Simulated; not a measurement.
# CdO2: a trial structure relaxed, part 3 of 4

Where does this trial cell of CdO2 go when cell and atoms are let free?

DFT PBE, scalar-relativistic, plane waves, PAW. The steps go on from the part before.

## 5. Another rough relaxation

The end of the coarse run is made exact in the group found at a tolerance of 0.06 Å and reduced to its primitive cell.

Input file input.yaml:

```yaml
crystal:
  lattice:
    - [-3.9444063235, 3.9444063235, 2.099173646]
    - [3.9444063235, -3.9444063235, 2.099173646]
    - [3.9444063235, 3.9444063235, -2.099173646]
  atoms:
    - { symbol: Cd, position: [0.75, 0.25, 0.5] }
    - { symbol: Cd, position: [0.0, 0.0, 0.0] }
    - { symbol: O, position: [0.875, 0.125, 0.75] }
    - { symbol: O, position: [0.375, 0.125, 0.25] }
    - { symbol: O, position: [0.875, 0.625, 0.75] }
    - { symbol: O, position: [0.875, 0.125, 0.25] }
basis:
  ecutwfc: 420
kpoints:
  mp_grid: { grid: [6, 6, 6] }
hamiltonian:
  xc: pbe
scf:
  occupations: { method: gaussian, width: 0.1 }
  lower_state_search: "off"
output:
  forces: true
  stress: true
  eigenvalues: true
relax:
  adjacent_minimum: "off"
  f_tol: 0.04
  max_steps: 70
  cell: { stress_tol: 0.4 }
```

The run is started by

```sh
dft run input.yaml --threads 1 --pin off --max-ram 2560MiB --backend cpu --events-out ev --progress --plain --runs-dir out
```

Output:

```text
Warning: RAYON_NUM_THREADS=1 ignored (pool sized by the plan → 1); use --threads N
Engine: dft, x86_64-unknown-linux-gnu
Pseudopotentials: kind: paw
Pseudopotential: Cd, paw, valence charge 20, recommended cutoff 420 eV (normal), Cd.paw
Pseudopotential: O, paw, valence charge 6, recommended cutoff 420 eV (normal), O.paw
Functional definition: PBE
  parameter kappa = 0.804
  parameter beta = 0.06672455060314922
  exchange = pbe_x(kappa = kappa, mu = beta*pi^2/3)
  correlation = pbe_c(beta = beta)
Crystal: 6 atoms, lattice volume = 130.639 Å³
Basis set: ecut = 420 eV, 2515 PW (Γ), exchange–correlation on 80×80×80 points (8 copies of the dense FFT grid, shifted against one another)
Bands: 39, of which v1, the nominal top of the filled ones, is band 32 counted from 1 (31 counted from 0)
Symmetry: 16 space group operations
Space group: I41/amd (ITA 141), of the structure as read, at distance tolerance 5.1e-5 Å
k-points: 30 of 216
Non-local potential: Cd, projectors of the file, l = 0: 3, l = 1: 2, l = 2: 2, l = 3: 1
Non-local potential: O, projectors of the file, l = 0: 2, l = 1: 2, l = 2: 1
PAW form: soft (Blöchl's): semilocal exchange-correlation on the pseudo side does not see the compensation charge
PAW one-centre angular grid: Cd, 590 points (default); XC on 64 Gauss nodes
PAW one-centre angular grid: O, 110 points (default); XC on 64 Gauss nodes
Initial density: superposition of atomic densities (neutral atoms: chi_scale 0, normalization atom), corrected by the library's trained network
Initial wavefunctions: pseudopotential atomic-orbital guess
Functional: x = pbe(κ = 0.804, μ = 0.2195149727645171), c = pbe(β = 0.06672455060314922)
SCF iter   1: F=—  HF=-18766.038135 eV  |F-HF|=—  |Δ(HF+E_count)|=         —  Δρ=9.18e-3  dr2=6.35e-2  ethr=1.77e-3  ⟨swp⟩=5.9  Hψ=4679  notcnv=0  defer=10
preconditioner: auto → LDOS  [metal: Δε(μ)=0.005 eV  Ē_g=11.720 eV  σ=0.100 eV  W_gap=0.03  n_scr=36 (ndim 8)  ℏωp=22.5 eV  f_vac=0.356  D(μ)=14.65/eV (n_scr^D=182)  β→1.0]
SCF iter   2: F=—  HF=-18766.034768 eV  |F-HF|=—  |Δ(HF+E_count)|=   3.37e-3  Δρ=1.05e-2  dr2=4.39e-2  ethr=9.92e-5  ⟨swp⟩=3.0  Hψ=2249  notcnv=0  defer=37
SCF iter   3: F=—  HF=-18766.029379 eV  |F-HF|=—  |Δ(HF+E_count)|=   5.39e-3  Δρ=3.71e-3  dr2=1.62e-2  ethr=6.86e-5  ⟨swp⟩=1.0  Hψ=1132  notcnv=0  defer=37
SCF iter   4: F=—  HF=-18766.027383 eV  |F-HF|=—  |Δ(HF+E_count)|=   2.00e-3  Δρ=1.88e-3  dr2=5.41e-3  ethr=2.53e-5  ⟨swp⟩=1.0  Hψ=1132  notcnv=0  defer=37
SCF iter   5: F=—  HF=-18766.026474 eV  |F-HF|=—  |Δ(HF+E_count)|=   9.09e-4  Δρ=3.18e-4  dr2=1.41e-4  ethr=8.45e-6  ⟨swp⟩=2.6  Hψ=1721  notcnv=0  defer=37
SCF iter   6: F=—  HF=-18766.026495 eV  |F-HF|=—  |Δ(HF+E_count)|=   2.11e-5  Δρ=8.24e-5  dr2=7.72e-6  ethr=2.21e-7  ⟨swp⟩=2.3  Hψ=1734  notcnv=0  defer=37
SCF iter   7: F=—  HF=-18766.026402 eV  |F-HF|=—  |Δ(HF+E_count)|=   9.34e-5  Δρ=2.02e-5  dr2=3.65e-7  ethr=1.21e-8  ⟨swp⟩=2.3  Hψ=2003  notcnv=0  defer=37
SCF iter   8: F=-18766.026402 eV  HF=-18766.026402 eV  |F-HF|=3.63e-8  |Δ(HF+E_count)|=   1.49e-7  Δρ=8.21e-6  dr2=5.68e-8  ethr=1.56e-10  ⟨swp⟩=9.3  Hψ=4900  notcnv=0
SCF 1 converged in 8 iterations: F = -18766.026402 eV  dr2 = 5.68e-8
relax step   1: F+E_penalty+E_count = -18766.02640208 eV  Δ(F+E_penalty+E_count) = +0.000e0 eV  max|allowed force component| = 3.701e-17 eV/Å  Δτ_max = 0.0000 Å  P = +0.192 GPa  Ω = 130.639 Å³  (8 SCF iters, dr2 threshold 1.00e-7 eV, accepted)
Crystal: 6 atoms, lattice volume = 129.619 Å³
Basis set: ecut = 420 eV, 2483 PW (Γ), exchange–correlation on 80×80×80 points (8 copies of the dense FFT grid, shifted against one another)
Initial density: handed on by an earlier stage of this run
Initial wavefunctions: those handed on with the density
iter 1 solved again at ethr=3.83e-6 eV; its pass at ethr=3.10e-3 eV (dr2=2.45e-3 eV) is discarded
SCF iter   1: F=—  HF=-18766.034220 eV  |F-HF|=—  |Δ(HF+E_count)|=         —  Δρ=1.52e-3  dr2=2.26e-3  ethr=3.83e-6  ⟨swp⟩=1.1  Hψ=5095  notcnv=0
preconditioner: auto → LDOS  [metal: Δε(μ)=0.013 eV  Ē_g=11.725 eV  σ=0.100 eV  W_gap=0.07  n_scr=36 (ndim 8)  ℏωp=22.6 eV  f_vac=0.350  D(μ)=15.51/eV (n_scr^D=226)  β→1.0]
SCF iter   2: F=—  HF=-18766.034081 eV  |F-HF|=—  |Δ(HF+E_count)|=   1.40e-4  Δρ=1.67e-3  dr2=1.21e-3  ethr=3.53e-6  ⟨swp⟩=2.4  Hψ=1830  notcnv=0
SCF iter   3: F=—  HF=-18766.033952 eV  |F-HF|=—  |Δ(HF+E_count)|=   1.29e-4  Δρ=6.51e-4  dr2=4.79e-4  ethr=1.89e-6  ⟨swp⟩=1.0  Hψ=1170  notcnv=0
SCF iter   4: F=—  HF=-18766.033802 eV  |F-HF|=—  |Δ(HF+E_count)|=   1.50e-4  Δρ=3.36e-4  dr2=1.63e-4  ethr=7.48e-7  ⟨swp⟩=1.0  Hψ=1170  notcnv=0
SCF iter   5: F=—  HF=-18766.033771 eV  |F-HF|=—  |Δ(HF+E_count)|=   3.08e-5  Δρ=1.03e-4  dr2=1.58e-5  ethr=2.54e-7  ⟨swp⟩=2.1  Hψ=1414  notcnv=0
SCF iter   6: F=-18766.033769 eV  HF=-18766.033768 eV  |F-HF|=4.07e-8  |Δ(HF+E_count)|=   2.43e-6  Δρ=1.32e-5  dr2=2.41e-7  ethr=8.80e-10  ⟨swp⟩=4.2  Hψ=5354  notcnv=0
SCF 2 converged in 6 iterations: F = -18766.033769 eV  dr2 = 2.41e-7
relax step   2: F+E_penalty+E_count = -18766.03376853 eV  Δ(F+E_penalty+E_count) = -7.366e-3 eV  max|allowed force component| = 2.660e-17 eV/Å  Δτ_max = 0.0000 Å  P = +0.053 GPa  Ω = 129.619 Å³  energy of the carried Pulay correction = +2.951e-3 eV  (6 SCF iters, dr2 threshold 5.63e-7 eV, accepted)
Crystal: 6 atoms, lattice volume = 126.462 Å³
Basis set: ecut = 420 eV, 2451 PW (Γ), exchange–correlation on 80×80×80 points (8 copies of the dense FFT grid, shifted against one another)
iter 1 solved again at ethr=2.05e-5 eV; its pass at ethr=3.10e-3 eV (dr2=1.31e-2 eV) is discarded
SCF iter   1: F=—  HF=-18766.049627 eV  |F-HF|=—  |Δ(HF+E_count)|=         —  Δρ=3.58e-3  dr2=1.28e-2  ethr=2.05e-5  ⟨swp⟩=1.4  Hψ=5248  notcnv=0
preconditioner: auto → LDOS  [metal: Δε(μ)=0.006 eV  Ē_g=11.711 eV  σ=0.100 eV  W_gap=0.03  n_scr=36 (ndim 8)  ℏωp=22.9 eV  f_vac=0.334  D(μ)=14.74/eV (n_scr^D=210)  β→1.0]
SCF iter   2: F=—  HF=-18766.048682 eV  |F-HF|=—  |Δ(HF+E_count)|=   9.45e-4  Δρ=3.52e-3  dr2=5.51e-3  ethr=2.00e-5  ⟨swp⟩=1.4  Hψ=1277  notcnv=0
SCF iter   3: F=—  HF=-18766.048282 eV  |F-HF|=—  |Δ(HF+E_count)|=   4.01e-4  Δρ=2.18e-3  dr2=3.19e-3  ethr=8.60e-6  ⟨swp⟩=1.0  Hψ=1170  notcnv=0
SCF iter   4: F=—  HF=-18766.047858 eV  |F-HF|=—  |Δ(HF+E_count)|=   4.24e-4  Δρ=7.03e-4  dr2=6.20e-4  ethr=4.99e-6  ⟨swp⟩=1.0  Hψ=1170  notcnv=0
SCF iter   5: F=—  HF=-18766.047761 eV  |F-HF|=—  |Δ(HF+E_count)|=   9.72e-5  Δρ=1.76e-4  dr2=3.97e-5  ethr=9.69e-7  ⟨swp⟩=2.0  Hψ=1390  notcnv=0
SCF iter   6: F=—  HF=-18766.047641 eV  |F-HF|=—  |Δ(HF+E_count)|=   1.21e-4  Δρ=2.61e-5  dr2=6.47e-7  ethr=6.20e-8  ⟨swp⟩=2.4  Hψ=1909  notcnv=0
SCF iter   7: F=—  HF=-18766.047648 eV  |F-HF|=—  |Δ(HF+E_count)|=   7.85e-6  Δρ=7.87e-6  dr2=5.61e-8  ethr=1.01e-9  ⟨swp⟩=2.0  Hψ=2030  notcnv=0
SCF iter   8: F=-18766.047648 eV  HF=-18766.047648 eV  |F-HF|=2.18e-11  |Δ(HF+E_count)|=   3.84e-8  Δρ=1.28e-6  dr2=2.00e-9  ethr=6.00e-12  ⟨swp⟩=3.0  Hψ=4893  notcnv=0
SCF 3 converged in 8 iterations: F = -18766.047648 eV  dr2 = 2.00e-9
relax step   3: F+E_penalty+E_count = -18766.04764842 eV  Δ(F+E_penalty+E_count) = -1.388e-2 eV  max|allowed force component| = 2.833e-17 eV/Å  Δτ_max = 0.0000 Å  P = -0.108 GPa  Ω = 126.462 Å³  energy of the carried Pulay correction = +1.196e-2 eV  (8 SCF iters, accepted)
Initial wavefunctions: pseudopotential atomic-orbital guess (no wavefunctions were taken with the density)
iter 1 solved again at ethr=3.00e-7 eV; its pass at ethr=3.10e-3 eV (dr2=1.92e-4 eV) is discarded
SCF iter   1: F=—  HF=-18766.040183 eV  |F-HF|=—  |Δ(HF+E_count)|=         —  Δρ=2.48e-4  dr2=9.47e-6  ethr=3.00e-7  ⟨swp⟩=3.1  Hψ=7243  notcnv=0
preconditioner: auto → LDOS  [metal: Δε(μ)=0.018 eV  Ē_g=11.754 eV  σ=0.100 eV  W_gap=0.10  n_scr=36 (ndim 8)  ℏωp=22.9 eV  f_vac=0.338  D(μ)=15.24/eV (n_scr^D=218)  β→1.0]
SCF iter   2: F=—  HF=-18766.040284 eV  |F-HF|=—  |Δ(HF+E_count)|=   1.02e-4  Δρ=7.82e-5  dr2=3.56e-6  ethr=1.48e-8  ⟨swp⟩=2.0  Hψ=1909  notcnv=0
SCF iter   3: F=—  HF=-18766.040289 eV  |F-HF|=—  |Δ(HF+E_count)|=   4.22e-6  Δρ=5.34e-5  dr2=1.01e-6  ethr=5.57e-9  ⟨swp⟩=2.0  Hψ=1436  notcnv=0
SCF iter   4: F=—  HF=-18766.040288 eV  |F-HF|=—  |Δ(HF+E_count)|=   1.71e-7  Δρ=2.35e-5  dr2=3.68e-7  ethr=1.57e-9  ⟨swp⟩=1.0  Hψ=1170  notcnv=0
SCF iter   5: F=—  HF=-18766.040288 eV  |F-HF|=—  |Δ(HF+E_count)|=   2.10e-8  Δρ=1.04e-5  dr2=1.14e-7  ethr=5.74e-10  ⟨swp⟩=1.0  Hψ=1170  notcnv=0
SCF iter   6: F=—  HF=-18766.040288 eV  |F-HF|=—  |Δ(HF+E_count)|=   9.82e-9  Δρ=2.54e-6  dr2=7.83e-9  ethr=1.77e-10  ⟨swp⟩=2.3  Hψ=1634  notcnv=0
SCF iter   7: F=-18766.040288 eV  HF=-18766.040288 eV  |F-HF|=2.73e-10  |Δ(HF+E_count)|=  8.08e-10  Δρ=6.01e-7  dr2=4.53e-10  ethr=6.00e-12  ⟨swp⟩=4.0  Hψ=3580  notcnv=0
SCF 4 converged in 7 iterations: F = -18766.040288 eV  dr2 = 4.53e-10
relax step   4: F+E_penalty+E_count = -18766.04028848 eV  Δ(F+E_penalty+E_count) = +7.360e-3 eV  max|allowed force component| = 1.214e-17 eV/Å  Δτ_max = 0.0000 Å  P = -0.212 GPa  Ω = 126.462 Å³  stress off target by 3.06e-1 GPa  SCF on the basis re-selected at this cell (its energy is not comparable with the rows above)  (7 SCF iters)
basis re-selected at this cell: Δ(F+E_penalty+E_count) = +7.360e-3 eV, ΔP = -0.104 GPa vs the last step (what re-selecting the basis moved, of the pressure what is left beyond the Pulay correction that the steps carried, after the strain that the cell walked since its last selection, with what the two solves' SCF thresholds leave and, on support functions, any second-order correction that the steps lacked; it is no measure of the basis error at this ecutwfc). This SCF's stress stands 3.06e-1 GPa from its target on what of the cell is left free (relax.cell.stress_tol is 4.00e-1 GPa) and its largest allowed force component is 1.21e-17 eV/Å (relax.f_tol is 4.00e-2 eV/Å): within both
SCF converged after 7 iterations
Free energy (F): -18766.040288 eV
Harris-Foulkes:  -18766.040288 eV  (|F-HF|=2.73e-10)
Internal energy: -18765.964041 eV  (E = F + TS)
E sigma→0 (E₀):  -18766.002165 eV
Entropy (-TS):   -0.076247 eV (-12.708 meV/atom)
Fermi energy:    1.881522 eV
--- Per-component energies (eV) ---
  E_band       = -1306.811385
  E_kinetic    = 1687.560505
  E_local      = -10622.398033  (includes V_loc(G=0)·N_el)
  E_nonlocal   = 263.274265
  E_hartree    = 4693.022145
  E_xc         = -639.438850
  E_vxc        = -807.245493  (∫ρ·V_xc dr)
  E_paw        = -8792.881788  (= ΣΔE_a)
  E_vpaw       = -1214.058739  (= ΣTr[D̂ρ^β])
  E_aug_tail   = 0.009381  (compensation charges beyond the density's cutoff)
  E_ewald      = -5355.111666
  E_smearing   = -0.076247  (= −TS)
  E_closure    = 0.000000  (closes the sum)
  Σ components = -18766.040288   (vs F -18766.040288, Δ=0.00e0)
--- Forces (eV/Å), atoms counted from 1 ---
  atom   1  Cd     0.00000000     0.00000000     0.00000000
  atom   2  Cd     0.00000000     0.00000000     0.00000000
  atom   3  O     -0.00000000    -0.00000000     0.00000000
  atom   4  O     -0.00000000     0.00000000     0.00000000
  atom   5  O      0.00000000    -0.00000000     0.00000000
  atom   6  O      0.00000000    -0.00000000     0.00000000
  max |Σ_I F_I| component: 3.12e-17 eV/Å
--- Stress (GPa, compression-positive) ---
       -0.165426       0.000000      -0.000000
        0.000000      -0.165426      -0.000000
        0.000000       0.000000      -0.305635
  P = ⅓ Tr σ = -0.2122 GPa (-2.122 kbar)
--- Band table (eV; the first three rows and the last of 30) ---
  k-point 0: bands = ["-98.7677", "-98.7677", "-59.8407", "-59.8407", "-59.8403", "-59.8403", "-59.8031", "-59.8030", "-14.6052", "-14.1709", "-14.0171", "-14.0171", "-6.1585", "-5.3451", "-4.9942", "-4.9447", "-4.9447", "-4.5266", "-4.4567", "-4.3918", "-4.3918", "-3.5289", "-2.3338", "-0.5932", "-0.5932", "1.0331", "1.1517", "1.6915", "1.6915", "1.7397", "1.9016", "1.9016", "2.1773", "3.5569", "5.0914", "9.8914", "10.7920", "10.7920", "11.3836"]
  k-point 1: bands = ["-98.7677", "-98.7677", "-59.8407", "-59.8407", "-59.8404", "-59.8404", "-59.8031", "-59.8031", "-14.5693", "-14.1614", "-14.0606", "-14.0283", "-6.0628", "-5.2898", "-4.9691", "-4.9638", "-4.9384", "-4.5582", "-4.4832", "-4.4242", "-4.3991", "-3.7616", "-2.2201", "-0.6993", "-0.2509", "1.0815", "1.1518", "1.5884", "1.7301", "1.7399", "1.8389", "1.8549", "2.1052", "3.3296", "5.4202", "9.2146", "11.0090", "11.2720", "11.5217"]
  k-point 2: bands = ["-98.7677", "-98.7677", "-59.8406", "-59.8406", "-59.8404", "-59.8404", "-59.8031", "-59.8031", "-14.4690", "-14.1759", "-14.1349", "-14.0581", "-5.7928", "-5.1520", "-5.0967", "-4.9391", "-4.8811", "-4.6484", "-4.5361", "-4.4958", "-4.4085", "-4.1625", "-1.9063", "-1.0146", "0.5068", "1.1619", "1.2142", "1.3611", "1.6514", "1.7434", "1.7865", "1.8708", "1.9366", "2.7762", "6.1991", "8.1941", "11.5606", "11.6939", "11.8666"]
  k-point 29: bands = ["-98.7677", "-98.7677", "-59.8407", "-59.8407", "-59.8403", "-59.8403", "-59.8031", "-59.8031", "-14.3800", "-14.3800", "-14.0315", "-14.0315", "-5.7895", "-5.7895", "-4.9395", "-4.9395", "-4.7419", "-4.7419", "-4.4158", "-4.4158", "-4.3254", "-4.3254", "-0.2254", "-0.2254", "0.1156", "0.1156", "1.0418", "1.0418", "1.6029", "1.6029", "1.7769", "1.7769", "1.9003", "1.9003", "8.0162", "8.0162", "10.1437", "10.1437", "12.4016"]
--- Relaxed structure (3 steps of the walk, 3 accepted, 1 SCFs on fresh bases) ---
  F+E_penalty+E_count = -18766.04028848 eV   max|allowed force component| = 1.214e-17 eV/Å   (the final SCF, on the basis selected at the relaxed cell)
  cell:  # Å, volume = 126.4620 Å³
    - [-3.96771338759948, 3.96771338759948, 2.0082571788300476]
    - [3.96771338759948, -3.96771338759948, 2.0082571788300476]
    - [3.96771338759948, 3.96771338759948, -2.0082571788300476]
  atoms:
    - { symbol: Cd, position: [0.75, 0.25000000000000006, 0.5] }
    - { symbol: Cd, position: [-3.0738316981484914e-35, 7.314592410122475e-35, 1.1825256328876365e-35] }
    - { symbol: O, position: [0.875, 0.12500000000000003, 0.75] }
    - { symbol: O, position: [0.375, 0.12500000000000003, 0.25] }
    - { symbol: O, position: [0.8749999999999999, 0.625, 0.75] }
    - { symbol: O, position: [0.875, 0.12499999999999997, 0.25] }
```

It took 62 s on 1 thread of AMD EPYC (Zen 3), shared host; peak memory 0.47 GiB.

Step by step:

| step | energy from step 1 (eV/cell) | largest force component (eV/Å) | pressure (GPa) | volume (Å³) |
| --- | --- | --- | --- | --- |
| 1 | 0.0000 | 0.0000 | 0.19 | 130.64 |
| 2 | -0.0074 | 0.0000 | 0.05 | 129.62 |
| 3 | -0.0212 | 0.0000 | -0.11 | 126.46 |
| 4 | -0.0139 | 0.0000 | -0.21 | 126.46 |

Step 1 is the start. Step 4 repeats the geometry before it on a plane-wave basis chosen anew for that cell, so its energy need not be comparable with the rows above.

Lengths and angles in the start's conventional setting:

|  | before | after | change |
| --- | --- | --- | --- |
| a (Å) | 7.889 | 7.935 | +0.6 % |
| b (Å) | 7.889 | 7.935 | +0.6 % |
| c (Å) | 4.198 | 4.017 | -4.3 % |
| volume (Å³/atom) | 21.77 | 21.08 | -3.2 % |
| shortest distance (Å) | 2.041 | 2.046 | +0.3 % |
| space group (0.01 Å) | I4_1/amd | I4_1/amd | same |

Forces and stress were held to the start's 16 operations: a distortion of lower symmetry was not tested.

## 6. Spin check on a coarse mesh

Input file input.yaml:

```yaml
crystal:
  lattice:
    - [-3.9677133876, 3.9677133876, 2.0082571788]
    - [3.9677133876, -3.9677133876, 2.0082571788]
    - [3.9677133876, 3.9677133876, -2.0082571788]
  atoms:
    - { symbol: Cd, position: [0.75, 0.25, 0.5] }
    - { symbol: Cd, position: [0.0, 0.0, 0.0] }
    - { symbol: O, position: [0.875, 0.125, 0.75], spin: 1.0 }
    - { symbol: O, position: [0.375, 0.125, 0.25], spin: 1.0 }
    - { symbol: O, position: [0.875, 0.625, 0.75], spin: 1.0 }
    - { symbol: O, position: [0.875, 0.125, 0.25], spin: 1.0 }
basis:
  ecutwfc: 420
kpoints:
  mp_grid: { grid: [6, 6, 6] }
hamiltonian:
  xc: pbe
scf:
  occupations: { method: gaussian, width: 0.1 }
  lower_state_search: "off"
output:
  forces: true
  stress: true
  eigenvalues: true
  populations: true
magnetization:
  spin_polarized: true
```

The run is started by

```sh
dft run input.yaml --threads 1 --pin off --max-ram 2560MiB --backend cpu --events-out ev --progress --plain --runs-dir out
```

Output, cut to the lines that bear on the results:

```text
[...]
SCF converged after 19 iterations
Magnetization: 2.8789 μB (33.4395 up, 30.5605 down)
Absolute magnetization: 3.0137 μB (∫|ρ↑−ρ↓|, with the PAW one-centre terms)
Spin contamination: 0.0304 ħ² per cell (⟨S²⟩ above its minimum at these occupations)
[...]
       -0.000000       0.000000       0.202370
  P = ⅓ Tr σ = 2.2376 GPa (22.376 kbar)
--- Band table (eV; the first three rows and the last of 60) ---
[...]
--- Löwdin populations: 6 sites ---
  site symbol       q [e]    m [muB]
     0     Cd     18.3256     0.0231
     1     Cd     18.3256     0.0231
     2      O      6.7544     0.7203
     3      O      6.7544     0.7203
     4      O      6.7544     0.7203
     5      O      6.7544     0.7203
  spilling = 0.005176 (of n_electrons = 64.000000)
```

Wall time 62 s (1 thread of AMD EPYC (Zen 3), shared host); peak memory 0.54 GiB.

Per atom:

```tsv
atom	moment in the atom's sphere (μB)	Löwdin electrons
Cd1	0.05	18.33
Cd2	0.05	18.33
O3	0.62	6.75
O4	0.62	6.75
O5	0.62	6.75
O6	0.62	6.75
```

The Löwdin counts miss 0.33 of the 64 electrons, which the atomic orbitals do not span, so they are no charges.

The same cell is solved with trial moments on O. The largest site moment that stays is 0.62 μB and the cell's total 2.88 μB. The workflow keeps spin only above 0.25 μB on a site, so spin is kept from here on.

(Continued in part 4 of 4.)
